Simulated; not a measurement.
# InHO + H₂O + H₂O: a complex and its separated parts

Aim: how far the complex at one end of a reaction step lies below its separated, relaxed parts, level by level.

The runs use an electronic-structure code, Gaussian basis; PBE0-D4/def2-TZVP structures, single points in def2-TZVPP, no counterpoise correction.

Levels: SPW92, PBE-D4, BLYP-D4, r2SCAN-D4, B97M-V, PBE0-D4, B3LYP-D4, r2SCAN0-D4, BHLYP-D4, CAM-B3LYP-D4, wB97X-V, wB97M-V, B2PLYP, PBE-QIDH, RPA on PBE, Hartree-Fock, MP2, CCSD, CCSD(T).

Cores are frozen in the correlated methods. Filled d shells of the heavier atoms are correlated. Core potentials replace the inner electrons past krypton, and spin-orbit coupling is left out. B3LYP uses VWN-RPA correlation. B2PLYP carries no dispersion term here.

107 further runs of the same task are left out: 107 set aside as unsound or not needed.

**1. Starting geometry**

The complex: 9 atoms, charge 0, spin multiplicity 1.

Atoms are counted from 1 here; the program's logs count them from 0.

Bond lengths: In1–O2 2.177 Å, O2–H7 0.958 Å, O3–H5 0.991 Å, O3–H8 0.959 Å, O4–H6 0.982 Å, O4–H9 0.964 Å. Angles: In1–O2–H7 124.3°, H5–O3–H8 107.8°, H6–O4–H9 104.1°.

Coordinates:

```
In    1.1069    1.0645    1.1031
O    -0.2016    1.1468   -0.6353
O    -0.9655   -0.7581    0.8998
O     1.5261   -0.8090   -0.5978
H    -1.0679   -0.0576    0.2068
H     0.8944   -0.2396   -1.0881
H    -0.5022    1.9577   -1.0469
H    -1.7707   -0.7748    1.4206
H     0.9806   -1.5297   -0.2621
```

Its parts: InHO holds atoms 1, 2, 7; H₂O holds atoms 3, 5, 8; H₂O holds atoms 4, 6, 9. Each part counts its atoms afresh in its own runs.

**2. Relaxing InHO alone**

relax-a/in.yaml reads:

```yaml
crystal:
  periodic: [false, false, false]
  atoms:
    - {symbol: In, position_ang: [1.106909, 1.064516, 1.103059]}
    - {symbol: O, position_ang: [-0.201644, 1.146816, -0.635330]}
    - {symbol: H, position_ang: [-0.502186, 1.957723, -1.046946]}
basis:
  gaussian: {orbitals: def2-TZVP}
hamiltonian: {xc: pbe0, dispersion: d4}
relax: {f_tol: 0.005, max_steps: 200}
```

Launch:

```
$ dft run in.yaml --threads 4 --pin off --events-out ev --progress --plain --max-ram 9574MiB
```

After this run come: Relaxing H₂O alone; Relaxing H₂O alone; SPW92/def2-TZVPP; PBE-D4/def2-TZVPP; BLYP-D4/def2-TZVPP; r2SCAN-D4/def2-TZVPP; B97M-V/def2-TZVPP; PBE0-D4/def2-TZVPP; B3LYP-D4/def2-TZVPP; r2SCAN0-D4/def2-TZVPP; BHLYP-D4/def2-TZVPP; CAM-B3LYP-D4/def2-TZVPP; wB97X-V/def2-TZVPP; wB97M-V/def2-TZVPP; B2PLYP/def2-TZVPP; PBE-QIDH/def2-TZVPP; RPA on PBE/def2-TZVPP; CCSD(T)/def2-TZVPP; Vibrations of InHO; Vibrations of H₂O; Vibrations of H₂O.

**Question.** What will these runs give? Wanted: complex less parts, CCSD(T)/def2-TZVPP; with zero-point energy; largest T1 diagnostic.

**Answer**, as computed:

| quantity | value |
| --- | --- |
| complex less parts, CCSD(T)/def2-TZVPP | -101.1 kJ/mol |
| with zero-point energy | -79.1 kJ/mol |
| largest T1 diagnostic | 0.019 |

In words: At CCSD(T) the complex lies 101.1 kJ/mol below its parts. Among the functionals PBE-QIDH lands nearest to CCSD(T) (-2.1 kJ/mol) and SPW92 farthest (-65.5 kJ/mol). By rung, the mean size of the error is: LDA 65.5, GGA 12.7, meta-GGA 13.2, hybrid 8.4, range-separated hybrid 9.0, double hybrid 3.7 kJ/mol. PBE-D4 gives a relative energy 16.3 kJ/mol too low, outside chemical accuracy (1 kcal/mol, 4.2 kJ/mol). No counterpoise was applied, and triple zeta lacks some correlation, so the CCSD(T) reference has a basis error of its own, and close matches with it are partly luck.

Timing: 189 of the runs behind this (inputs of 3 to 9 atoms) took 0.15 s to 1.8 min of wall time each (median 0.9 s), on 4 threads of Arm Neoverse V2. For example: PBE-D4/def2-TZVPP (9 runs, 3 to 9 atoms), 0.15 to 1.6 s each; PBE0-D4/def2-TZVPP (9 runs, 3 to 9 atoms), 0.2 to 2.3 s each; PBE0-D4/def2-TZVP relaxation (6 runs, 3 atoms), 0.6 to 3.8 s each; r2SCAN0-D4/def2-TZVPP (9 runs, 3 to 9 atoms), 0.4 to 3.2 s each; CCSD(T)/def2-TZVPP (9 runs, 3 to 9 atoms), 0.25 s to 1.8 min each; PBE0-D4/def2-TZVP (2 runs, 9 atoms), 25 to 31 s each. The times give a sense of scale, and aren't a controlled comparison. The hosts were shared with other jobs. The program was a development build.
